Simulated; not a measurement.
# TiSeO: the cost of one run

Code: an electronic-structure code. PAW datasets, plane waves. Spin-unpolarised throughout. Whether this structure exists isn't addressed.

### Step 1. The system as given

The unstrained cell was relaxed with r2SCAN; in each strained cell the atoms were relaxed again with r2SCAN. Names of k-points are those of the unstrained zone, where strain can split equivalent points. First state: -0.5 % equal strain in all in-plane directions.

In-plane lattice: a = 3.138 Å, b = 3.138 Å, γ = 120.0°; thickness between the outer nuclei 2.68 Å. Around Ti lie 3 O at 2.00 Å and 3 Se at 2.57 Å; around O lie 3 Ti at 2.00 Å and 1 Se at 2.68 Å; around Se lie 3 Ti at 2.57 Å and 1 O at 2.68 Å.

The structure in full:

```
CELL_PARAMETERS angstrom
3.13784 0.00000 0.00000
-1.56892 2.71745 0.00000
0.00000 0.00000 30.16612
ATOMIC_POSITIONS crystal
Ti 0.33333 0.66667 0.30909
O 0.66667 0.33333 0.33734
Se 0.66667 0.33333 0.24861
```
Periodic in the plane only; c spans the vacuum.

From earlier runs on the unstrained cell: PBE 0.11 eV, r2SCAN 0.30 eV, HSE06 0.91 eV; a = 3.154 Å.

### Step 2. -0.5 % equal strain in all in-plane directions: PBE

input.yaml

```yaml
crystal:
  lattice:
    - [3.1378404021, 0.0, 0.0]
    - [-1.568920201, 2.7174495012, 0.0]
    - [0.0, 0.0, 30.1661190832]
  atoms:
    - { symbol: Ti, position: [0.3333333333, 0.6666666667, 0.3090936235] }
    - { symbol: O, position: [0.6666666667, 0.3333333333, 0.3373421983] }
    - { symbol: Se, position: [0.6666666667, 0.3333333333, 0.2486080494] }
  periodic: [true, true, false]
kpoints:
  mp_grid: { grid: [12, 12, 1] }
  band_path:
    path:
      - [0.0, 0.0, 0.0]
      - [0.5, 0.0, 0.0]
      - [0.3333333333, 0.3333333333, 0.0]
      - [0.35, 0.0, 0.0]
    npoints: 1
hamiltonian:
  xc: pbe
scf:
  occupations: { method: fermi_dirac, width: 0.02 }
  n_extra_bands: 4
output:
  forces: true
  stress: true
  eigenvalues: true
  write_density: true
  write_potential: true
  elf: true
  volumetric_format: npy
```

On the command line:

```console
> dft run input.yaml --threads 4 --pin off --max-ram 5529MiB --backend cpu --events-out ev --progress --plain --runs-dir out
```

**Question.** How long does this run take on 4 threads of Intel Xeon at 2.50GHz (Skylake/Cascade Lake), shared host, and how much memory does it need?

About 12 s, with a peak of 0.6 GiB.
